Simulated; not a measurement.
# SrTePd3: a trial structure relaxed

Where does this trial cell of SrTePd3 go when cell and atoms are let free?

Method: DFT PBE, scalar-relativistic, plane waves, PAW.

1 further run of the same task is left out (it didn't finish).

## (1) The starting structure

Symmetry: Pm-3m, No. 221, cubic system. Conventional cell: a = 4.851 Å, b = 4.851 Å, c = 4.851 Å, α = 90.00°, β = 90.00°, γ = 90.00°. Around Sr (site symmetry m-3m) lie 6 Pd at 2.43 Å. Te (site symmetry m-3m) is surrounded by 12 Pd at 3.43 Å. Pd (site symmetry 4/mmm) is surrounded by 2 Sr at 2.43 Å and 4 Te at 3.43 Å and 8 Pd at 3.43 Å.

Coordinates:

```xyz
5
Lattice="4.8510 0.0000 0.0000 0.0000 4.8510 0.0000 0.0000 0.0000 4.8510" Properties=species:S:1:pos:R:3 pbc="T T T"
Sr    2.4255    2.4255    2.4255
Te    0.0000    0.0000    0.0000
Pd    2.4255    0.0000    2.4255
Pd    0.0000    2.4255    2.4255
Pd    2.4255    2.4255    0.0000
```

The cell is invented: species swapped into a database cell of La3TlC (Pm-3m, No. 221), with Pd on the La sites, Te on the Tl sites and Sr on the C sites. Its size is a rough estimate.

## (2) Probe: one point on a coarse mesh

input.yaml

```yaml
crystal:
  lattice:
    - [4.85098366, 0.0, 0.0]
    - [0.0, 4.85098366, 0.0]
    - [0.0, 0.0, 4.85098366]
  atoms:
    - { symbol: Sr, position: [0.5, 0.5, 0.5] }
    - { symbol: Te, position: [0.0, 0.0, 0.0] }
    - { symbol: Pd, position: [0.5, 0.0, 0.5] }
    - { symbol: Pd, position: [0.0, 0.5, 0.5] }
    - { symbol: Pd, position: [0.5, 0.5, 0.0] }
basis:
  ecutwfc: 420
kpoints:
  mp_grid: { grid: [4, 4, 4] }
hamiltonian:
  xc: pbe
scf:
  occupations: { method: gaussian, width: 0.1 }
  lower_state_search: "off"
output:
  forces: true
  stress: true
  eigenvalues: true
```

Started as:

```
$ dft run input.yaml --threads 1 --pin off --max-ram 2048MiB --backend cpu --events-out ev --progress --plain --runs-dir out
```

The log of the run, cut to the lines that bear on the results:

```text
[...]
SCF converged after 7 iterations
Free energy (F): -31438.551026 eV
[...]
E sigma→0 (E₀):  -31438.548983 eV
Entropy (-TS):   -0.004086 eV (-0.817 meV/atom)
Fermi energy:    12.338933 eV
[...]
--- Forces (eV/Å), atoms counted from 1 ---
  atom   1  Sr     0.00000000     0.00000000     0.00000000
  atom   2  Te    -0.00000000     0.00000000     0.00000000
  atom   3  Pd     0.00000000    -0.00000000     0.00000000
  atom   4  Pd     0.00000000     0.00000000     0.00000000
  atom   5  Pd     0.00000000     0.00000000     0.00000000
[...]
--- Stress (GPa, compression-positive) ---
       10.298749      -0.000000       0.000000
        0.000000      10.298749       0.000000
        0.000000       0.000000      10.298749
  P = ⅓ Tr σ = 10.2987 GPa (102.987 kbar)
--- Band table (eV; the first three rows and the last of 10) ---
[...]
```

Wall time 3.1 s (1 thread of Arm Neoverse V2, shared host); peak memory 0.37 GiB.

The probe gives pressure 10.3 GPa, largest force 0.00 eV/Å, gap on this mesh none (metal). A guess like this is first relaxed loosely on the coarse mesh.

## (3) Coarse relaxation

Changes to input.yaml since step 2:

```diff
@@ -24 +24,6 @@
   eigenvalues: true
+relax:
+  adjacent_minimum: "off"
+  f_tol: 0.04
+  max_steps: 70
+  cell: { stress_tol: 0.4 }
```

Started as:

```
$ dft run input.yaml --threads 1 --pin off --max-ram 2048MiB --backend cpu --events-out ev --progress --plain --runs-dir out
```

The log of the run:

```text
Warning: RAYON_NUM_THREADS=1 ignored (pool sized by the plan → 1); use --threads N
Engine: dft, aarch64-unknown-linux-gnu
Pseudopotentials: kind: paw
Pseudopotential: Sr, paw, valence charge 10, recommended cutoff 420 eV (normal), Sr.paw
Pseudopotential: Te, paw, valence charge 16, recommended cutoff 420 eV (normal), Te.paw
Pseudopotential: Pd, paw, valence charge 18, recommended cutoff 420 eV (normal), Pd.paw
Functional definition: PBE
  parameter kappa = 0.804
  parameter beta = 0.06672455060314922
  exchange = pbe_x(kappa = kappa, mu = beta*pi^2/3)
  correlation = pbe_c(beta = beta)
Crystal: 5 atoms, lattice volume = 114.154 Å³
Basis set: ecut = 420 eV, 2205 PW (Γ), exchange–correlation on 72×72×72 points (8 copies of the dense FFT grid, shifted against one another)
Bands: 48, of which v1, the nominal top of the filled ones, is band 40 counted from 1 (39 counted from 0)
Symmetry: 48 space group operations
Space group: Pm-3m (ITA 221), of the structure as read, at distance tolerance 4.9e-5 Å
k-points: 10 of 64
Non-local potential: Sr, projectors of the file, l = 0: 3, l = 1: 2, l = 2: 2
Non-local potential: Te, projectors of the file, l = 0: 2, l = 1: 2, l = 2: 2, l = 3: 2
Non-local potential: Pd, projectors of the file, l = 0: 2, l = 1: 2, l = 2: 2, l = 3: 1
PAW form: soft (Blöchl's): semilocal exchange-correlation on the pseudo side does not see the compensation charge
PAW one-centre angular grid: Sr, 110 points (default); XC on 64 Gauss nodes
PAW one-centre angular grid: Te, 590 points (default); XC on 64 Gauss nodes
PAW one-centre angular grid: Pd, 590 points (default); XC on 64 Gauss nodes
Initial density: superposition of atomic densities (neutral atoms: chi_scale 0, normalization atom), corrected by the library's trained network
Initial wavefunctions: pseudopotential atomic-orbital guess
Functional: x = pbe(κ = 0.804, μ = 0.2195149727645171), c = pbe(β = 0.06672455060314922)
SCF iter   1: F=—  HF=-31438.551417 eV  |F-HF|=—  |Δ(HF+E_count)|=         —  Δρ=3.59e-3  dr2=1.76e-2  ethr=1.77e-3  ⟨swp⟩=8.4  Hψ=2193  notcnv=0  defer=2
preconditioner: auto → Resta (q_TF=auto, 2.571 Å⁻¹)  ε∞=8.8  [insulator: Δε(μ)=0.302 eV  Ē_g=8.240 eV  σ=0.100 eV  W_gap=0.91  n_scr=26 (ndim 8)  ℏωp=23.1 eV  f_vac=0.000  D(μ)=0.85/eV (n_scr^D=0)  ε∞_Penn≈8.8]
SCF iter   2: F=—  HF=-31438.551794 eV  |F-HF|=—  |Δ(HF+E_count)|=   3.76e-4  Δρ=2.03e-3  dr2=4.77e-3  ethr=2.19e-5  ⟨swp⟩=2.1  Hψ=720  notcnv=0  defer=4
SCF iter   3: F=—  HF=-31438.551204 eV  |F-HF|=—  |Δ(HF+E_count)|=   5.90e-4  Δρ=6.09e-4  dr2=6.09e-4  ethr=5.97e-6  ⟨swp⟩=2.1  Hψ=680  notcnv=0  defer=4
SCF iter   4: F=—  HF=-31438.551139 eV  |F-HF|=—  |Δ(HF+E_count)|=   6.49e-5  Δρ=2.18e-4  dr2=8.04e-5  ethr=7.62e-7  ⟨swp⟩=2.0  Hψ=655  notcnv=0  defer=4
SCF iter   5: F=—  HF=-31438.551025 eV  |F-HF|=—  |Δ(HF+E_count)|=   1.13e-4  Δρ=6.13e-5  dr2=4.51e-6  ethr=1.00e-7  ⟨swp⟩=2.0  Hψ=683  notcnv=0  defer=4
SCF iter   6: F=—  HF=-31438.551026 eV  |F-HF|=—  |Δ(HF+E_count)|=   9.29e-7  Δρ=2.71e-5  dr2=9.95e-7  ethr=5.64e-9  ⟨swp⟩=2.2  Hψ=630  notcnv=0  defer=4
SCF iter   7: F=-31438.551026 eV  HF=-31438.551026 eV  |F-HF|=1.90e-8  |Δ(HF+E_count)|=   1.99e-7  Δρ=4.37e-6  dr2=3.36e-8  ethr=1.25e-10  ⟨swp⟩=10.0  Hψ=2412  notcnv=0
SCF 1 converged in 7 iterations: F = -31438.551026 eV  dr2 = 3.36e-8
relax step   1: F+E_penalty+E_count = -31438.55102627 eV  Δ(F+E_penalty+E_count) = +0.000e0 eV  max|allowed force component| = 7.573e-29 eV/Å  Δτ_max = 0.0000 Å  P = +10.299 GPa  Ω = 114.154 Å³  (7 SCF iters, dr2 threshold 1.00e-7 eV, accepted)
Crystal: 5 atoms, lattice volume = 131.591 Å³
Basis set: ecut = 420 eV, 2553 PW (Γ), exchange–correlation on 72×72×72 points (8 copies of the dense FFT grid, shifted against one another)
Initial density: handed on by an earlier stage of this run
Initial wavefunctions: those handed on with the density
iter 1 solved again at ethr=6.13e-4 eV; its pass at ethr=3.10e-3 eV (dr2=4.90e-1 eV) is discarded
SCF iter   1: F=—  HF=-31439.232580 eV  |F-HF|=—  |Δ(HF+E_count)|=         —  Δρ=1.31e-2  dr2=4.91e-1  ethr=6.13e-4  ⟨swp⟩=1.2  Hψ=2448  notcnv=0
preconditioner: auto → Resta (q_TF=auto, 2.511 Å⁻¹)  ε∞=8.9  [insulator: Δε(μ)=0.228 eV  Ē_g=7.628 eV  σ=0.100 eV  W_gap=0.69  n_scr=32 (ndim 8)  ℏωp=21.5 eV  f_vac=0.004  D(μ)=2.69/eV (n_scr^D=18)  ε∞_Penn≈8.9]
SCF iter   2: F=—  HF=-31439.138494 eV  |F-HF|=—  |Δ(HF+E_count)|=   9.41e-2  Δρ=6.03e-3  dr2=1.14e-1  ethr=6.13e-4  ⟨swp⟩=2.6  Hψ=696  notcnv=0
SCF iter   3: F=—  HF=-31439.109047 eV  |F-HF|=—  |Δ(HF+E_count)|=   2.94e-2  Δρ=1.77e-3  dr2=9.84e-3  ethr=1.43e-4  ⟨swp⟩=2.3  Hψ=694  notcnv=0
SCF iter   4: F=—  HF=-31439.107000 eV  |F-HF|=—  |Δ(HF+E_count)|=   2.05e-3  Δρ=4.88e-4  dr2=3.04e-4  ethr=1.23e-5  ⟨swp⟩=2.0  Hψ=643  notcnv=0  defer=2
SCF iter   5: F=—  HF=-31439.107033 eV  |F-HF|=—  |Δ(HF+E_count)|=   3.32e-5  Δρ=9.22e-5  dr2=1.61e-5  ethr=3.81e-7  ⟨swp⟩=2.0  Hψ=694  notcnv=0  defer=2
SCF iter   6: F=—  HF=-31439.107036 eV  |F-HF|=—  |Δ(HF+E_count)|=   2.91e-6  Δρ=2.88e-5  dr2=1.67e-6  ethr=2.01e-8  ⟨swp⟩=2.1  Hψ=681  notcnv=0  defer=2
SCF iter   7: F=-31439.107036 eV  HF=-31439.107036 eV  |F-HF|=1.56e-8  |Δ(HF+E_count)|=   2.24e-7  Δρ=9.69e-6  dr2=1.75e-7  ethr=6.25e-10  ⟨swp⟩=8.6  Hψ=2182  notcnv=0
SCF 2 converged in 7 iterations: F = -31439.107036 eV  dr2 = 1.75e-7
relax step   2: F+E_penalty+E_count = -31439.10703639 eV  Δ(F+E_penalty+E_count) = -5.560e-1 eV  max|allowed force component| = 1.977e-29 eV/Å  Δτ_max = 0.0000 Å  P = +1.216 GPa  Ω = 131.591 Å³  energy of the carried Pulay correction = -4.490e-3 eV  (7 SCF iters, dr2 threshold 5.00e-7 eV, accepted)
Crystal: 5 atoms, lattice volume = 134.336 Å³
Basis set: ecut = 420 eV, 2601 PW (Γ), exchange–correlation on 72×72×72 points (8 copies of the dense FFT grid, shifted against one another)
iter 1 solved again at ethr=1.29e-5 eV; its pass at ethr=3.10e-3 eV (dr2=1.03e-2 eV) is discarded
SCF iter   1: F=—  HF=-31439.122258 eV  |F-HF|=—  |Δ(HF+E_count)|=         —  Δρ=1.96e-3  dr2=1.09e-2  ethr=1.29e-5  ⟨swp⟩=1.6  Hψ=2034  notcnv=0
preconditioner: auto → Resta (q_TF=auto, 2.503 Å⁻¹)  ε∞=9.0  [insulator: Δε(μ)=0.156 eV  Ē_g=7.514 eV  σ=0.100 eV  W_gap=0.69  n_scr=32 (ndim 8)  ℏωp=21.3 eV  f_vac=0.004  D(μ)=1.74/eV (n_scr^D=6)  ε∞_Penn≈9.0]
SCF iter   2: F=—  HF=-31439.120159 eV  |F-HF|=—  |Δ(HF+E_count)|=   2.10e-3  Δρ=8.69e-4  dr2=2.47e-3  ethr=1.29e-5  ⟨swp⟩=1.9  Hψ=507  notcnv=0
SCF iter   3: F=—  HF=-31439.119537 eV  |F-HF|=—  |Δ(HF+E_count)|=   6.22e-4  Δρ=2.49e-4  dr2=1.99e-4  ethr=3.09e-6  ⟨swp⟩=1.9  Hψ=563  notcnv=0
SCF iter   4: F=—  HF=-31439.119480 eV  |F-HF|=—  |Δ(HF+E_count)|=   5.67e-5  Δρ=7.28e-5  dr2=6.07e-6  ethr=2.48e-7  ⟨swp⟩=2.0  Hψ=655  notcnv=0
iter 5 did not close the SCF: its close was put off for the readings that it lacked (scf_convergence_deferred on its scf_iter line)
SCF iter   5: F=-31439.119481 eV  HF=-31439.119481 eV  |F-HF|=6.13e-8  |Δ(HF+E_count)|=   7.79e-7  Δρ=1.36e-5  dr2=3.83e-7  ethr=7.58e-9  ⟨swp⟩=2.0  Hψ=691  notcnv=0
SCF iter   6: F=-31439.119481 eV  HF=-31439.119481 eV  |F-HF|=8.58e-9  |Δ(HF+E_count)|=   4.13e-8  Δρ=4.34e-6  dr2=3.94e-8  ethr=4.78e-10  ⟨swp⟩=4.8  Hψ=2157  notcnv=0
SCF 3 converged in 6 iterations: F = -31439.119481 eV  dr2 = 3.94e-8
relax step   3: F+E_penalty+E_count = -31439.11948073 eV  Δ(F+E_penalty+E_count) = -1.244e-2 eV  max|allowed force component| = 2.256e-29 eV/Å  Δτ_max = 0.0000 Å  P = +0.330 GPa  Ω = 134.336 Å³  energy of the carried Pulay correction = -5.140e-3 eV  (6 SCF iters, dr2 threshold 5.00e-7 eV, accepted)
Initial wavefunctions: pseudopotential atomic-orbital guess (no wavefunctions were taken with the density)
iter 1 solved again at ethr=5.42e-7 eV; its pass at ethr=3.10e-3 eV (dr2=4.34e-4 eV) is discarded
SCF iter   1: F=—  HF=-31439.121129 eV  |F-HF|=—  |Δ(HF+E_count)|=         —  Δρ=4.08e-4  dr2=7.00e-6  ethr=5.42e-7  ⟨swp⟩=3.6  Hψ=3403  notcnv=0
preconditioner: auto → Resta (q_TF=auto, 2.503 Å⁻¹)  ε∞=9.0  [insulator: Δε(μ)=0.185 eV  Ē_g=7.505 eV  σ=0.100 eV  W_gap=0.77  n_scr=32 (ndim 8)  ℏωp=21.3 eV  f_vac=0.004  D(μ)=1.52/eV (n_scr^D=6)  ε∞_Penn≈9.0]
SCF iter   2: F=—  HF=-31439.122625 eV  |F-HF|=—  |Δ(HF+E_count)|=   1.50e-3  Δρ=2.07e-4  dr2=1.79e-6  ethr=8.75e-9  ⟨swp⟩=2.0  Hψ=811  notcnv=0
SCF iter   3: F=—  HF=-31439.123126 eV  |F-HF|=—  |Δ(HF+E_count)|=   5.02e-4  Δρ=1.81e-5  dr2=5.79e-8  ethr=2.24e-9  ⟨swp⟩=2.1  Hψ=711  notcnv=0
SCF iter   4: F=—  HF=-31439.123130 eV  |F-HF|=—  |Δ(HF+E_count)|=   3.10e-6  Δρ=2.39e-6  dr2=1.02e-8  ethr=7.23e-11  ⟨swp⟩=2.2  Hψ=721  notcnv=0
iter 5 did not close the SCF: its close was put off for the readings that it lacked (scf_convergence_deferred on its scf_iter line)
SCF iter   5: F=-31439.123130 eV  HF=-31439.123130 eV  |F-HF|=1.08e-9  |Δ(HF+E_count)|=   1.24e-9  Δρ=6.79e-7  dr2=8.59e-10  ethr=1.27e-11  ⟨swp⟩=2.5  Hψ=639  notcnv=0
SCF iter   6: F=-31439.123130 eV  HF=-31439.123130 eV  |F-HF|=2.91e-11  |Δ(HF+E_count)|=   1.22e-9  Δρ=2.22e-7  dr2=1.12e-10  ethr=1.07e-12  ⟨swp⟩=4.4  Hψ=1955  notcnv=0
SCF 4 converged in 6 iterations: F = -31439.123130 eV  dr2 = 1.12e-10
relax step   4: F+E_penalty+E_count = -31439.12312958 eV  Δ(F+E_penalty+E_count) = -3.649e-3 eV  max|allowed force component| = 1.331e-29 eV/Å  Δτ_max = 0.0000 Å  P = +0.355 GPa  Ω = 134.336 Å³  stress off target by 3.55e-1 GPa  SCF on the basis re-selected at this cell (its energy is not comparable with the rows above)  (6 SCF iters)
basis re-selected at this cell: Δ(F+E_penalty+E_count) = -3.649e-3 eV, ΔP = +0.025 GPa vs the last step (what re-selecting the basis moved, of the pressure what is left beyond the Pulay correction that the steps carried, after the strain that the cell walked since its last selection, with what the two solves' SCF thresholds leave and, on support functions, any second-order correction that the steps lacked; it is no measure of the basis error at this ecutwfc). This SCF's stress stands 3.55e-1 GPa from its target on what of the cell is left free (relax.cell.stress_tol is 4.00e-1 GPa) and its largest allowed force component is 1.33e-29 eV/Å (relax.f_tol is 4.00e-2 eV/Å): within both
SCF converged after 6 iterations
Free energy (F): -31439.123130 eV
Harris-Foulkes:  -31439.123130 eV  (|F-HF|=2.91e-11)
Internal energy: -31439.115534 eV  (E = F + TS)
E sigma→0 (E₀):  -31439.119332 eV
Entropy (-TS):   -0.007596 eV (-1.519 meV/atom)
Fermi energy:    9.694530 eV
--- Per-component energies (eV) ---
  E_band       = -1232.993564
  E_kinetic    = 1982.204771
  E_local      = -10045.479815  (includes V_loc(G=0)·N_el)
  E_nonlocal   = 553.875492
  E_hartree    = 4297.176469
  E_xc         = -799.267201
  E_vxc        = -894.812275  (∫ρ·V_xc dr)
  E_paw        = -18617.209928  (= ΣΔE_a)
  E_vpaw       = -1423.135856  (= ΣTr[D̂ρ^β])
  E_aug_tail   = 0.000456  (compensation charges beyond the density's cutoff)
  E_ewald      = -8810.415777
  E_smearing   = -0.007596  (= −TS)
  E_closure    = -0.000000  (closes the sum)
  Σ components = -31439.123130   (vs F -31439.123130, Δ=0.00e0)
--- Forces (eV/Å), atoms counted from 1 ---
  atom   1  Sr     0.00000000    -0.00000000    -0.00000000
  atom   2  Te    -0.00000000     0.00000000     0.00000000
  atom   3  Pd     0.00000000     0.00000000    -0.00000000
  atom   4  Pd     0.00000000    -0.00000000     0.00000000
  atom   5  Pd     0.00000000     0.00000000    -0.00000000
  max |Σ_I F_I| component: 1.76e-29 eV/Å
--- Stress (GPa, compression-positive) ---
        0.354983      -0.000000       0.000000
       -0.000000       0.354983      -0.000000
        0.000000      -0.000000       0.354983
  P = ⅓ Tr σ = 0.3550 GPa (3.550 kbar)
--- Band table (eV; the first three rows and the last of 10) ---
  k-point 0: bands = ["-73.5906", "-73.5896", "-73.5896", "-39.6643", "-39.6643", "-39.6643", "-39.2803", "-39.2803", "-39.2803", "-39.2791", "-39.2791", "-39.2791", "-27.0622", "-27.0622", "-27.0609", "-27.0609", "-27.0609", "-24.6121", "-6.8542", "-6.8542", "-6.8542", "-0.7308", "6.5464", "6.5464", "6.5464", "6.7905", "6.7905", "7.0575", "7.6378", "7.6378", "8.0250", "8.2571", "8.2571", "8.2571", "8.2681", "8.2681", "8.2681", "8.4213", "8.4213", "8.4213", "8.7794", "11.4358", "11.4358", "14.9282", "14.9282", "14.9282", "16.5019", "16.5019"]
  k-point 1: bands = ["-73.5904", "-73.5897", "-73.5896", "-39.6650", "-39.6643", "-39.6643", "-39.2804", "-39.2801", "-39.2801", "-39.2793", "-39.2793", "-39.2791", "-27.0622", "-27.0622", "-27.0609", "-27.0609", "-27.0609", "-24.6018", "-6.9784", "-6.8593", "-6.8593", "-0.6710", "6.5358", "6.5776", "6.6948", "6.6948", "6.8038", "7.0652", "7.6337", "7.7605", "7.7605", "7.7998", "7.8936", "8.2174", "8.2246", "8.2246", "8.4215", "8.6689", "9.0881", "9.0881", "9.3474", "11.5058", "11.7966", "14.3524", "14.3671", "14.3671", "15.0280", "15.0687"]
  k-point 2: bands = ["-73.5902", "-73.5899", "-73.5896", "-39.6657", "-39.6642", "-39.6642", "-39.2804", "-39.2797", "-39.2797", "-39.2797", "-39.2797", "-39.2791", "-27.0622", "-27.0621", "-27.0609", "-27.0609", "-27.0609", "-24.5914", "-7.0982", "-6.8645", "-6.8645", "-0.6090", "6.0091", "6.6103", "6.8159", "6.8408", "6.8408", "7.1076", "7.7748", "7.7748", "7.9010", "7.9010", "8.0499", "8.1134", "8.1345", "8.1760", "8.4217", "8.4738", "9.5859", "9.5859", "10.1591", "11.6046", "11.7482", "13.6811", "13.6811", "14.0025", "14.1583", "14.5799"]
  k-point 9: bands = ["-73.5899", "-73.5899", "-73.5899", "-39.6826", "-39.6573", "-39.6573", "-39.2842", "-39.2842", "-39.2842", "-39.2753", "-39.2753", "-39.2753", "-27.0621", "-27.0621", "-27.0610", "-27.0610", "-27.0610", "-24.5500", "-7.1168", "-7.1168", "-7.1168", "-0.5095", "7.3335", "7.3335", "7.3335", "7.3572", "7.3572", "7.3572", "7.6728", "7.6728", "7.6728", "8.0396", "8.3198", "8.3198", "8.3198", "8.4364", "8.4364", "8.5907", "8.5907", "8.5907", "11.3259", "11.3259", "11.3259", "11.7265", "13.1582", "13.1582", "13.1582", "13.9435"]
--- Relaxed structure (3 steps of the walk, 3 accepted, 1 SCFs on fresh bases) ---
  F+E_penalty+E_count = -31439.12312958 eV   max|allowed force component| = 1.331e-29 eV/Å   (the final SCF, on the basis selected at the relaxed cell)
  cell:  # Å, volume = 134.3359 Å³
    - [5.121501769625444, -1.0351873451081393e-33, -2.5679065925163143e-34]
    - [-1.0351873451081393e-33, 5.121501769625444, 2.5679065925163143e-34]
    - [-2.5679065925163143e-34, 1.2839532962581572e-34, 5.121501769625444]
  atoms:
    - { symbol: Sr, position: [0.5, 0.5, 0.5] }
    - { symbol: Te, position: [1.7204132214463934e-34, -6.054531144699675e-35, -1.1248855678677535e-35] }
    - { symbol: Pd, position: [0.5, 1.6377010473387037e-35, 0.5] }
    - { symbol: Pd, position: [-1.323394785721623e-35, 0.5, 0.5] }
    - { symbol: Pd, position: [0.5, 0.5, -1.3233947857402213e-36] }
```

It took 14 s on 1 thread of Arm Neoverse V2, shared host; peak memory 0.4 GiB.

Step by step:

| step | E - E(step 1) (eV/cell) | largest force component (eV/Å) | pressure (GPa) | volume (Å³) |
| --- | --- | --- | --- | --- |
| 1 | 0.0000 | 0.0000 | 10.30 | 114.15 |
| 2 | -0.5560 | 0.0000 | 1.22 | 131.59 |
| 3 | -0.5685 | 0.0000 | 0.33 | 134.34 |
| 4 | -0.5721 | 0.0000 | 0.35 | 134.34 |

Step 1 is the start. Step 4 repeats the geometry before it on a plane-wave basis chosen anew for that cell, so its energy need not be comparable with the rows above.

|  | before | after | change |
| --- | --- | --- | --- |
| a (Å) | 4.851 | 5.122 | +5.6 % |
| b (Å) | 4.851 | 5.122 | +5.6 % |
| c (Å) | 4.851 | 5.122 | +5.6 % |
| volume (Å³/atom) | 22.83 | 26.87 | +17.7 % |
| shortest distance (Å) | 2.425 | 2.561 | +5.6 % |
| space group (0.01 Å) | Pm-3m | Pm-3m | same |

The run keeps the 48 symmetry operations of the start, so it could not have lowered the symmetry.

(Part 1 of 2 ends here.)
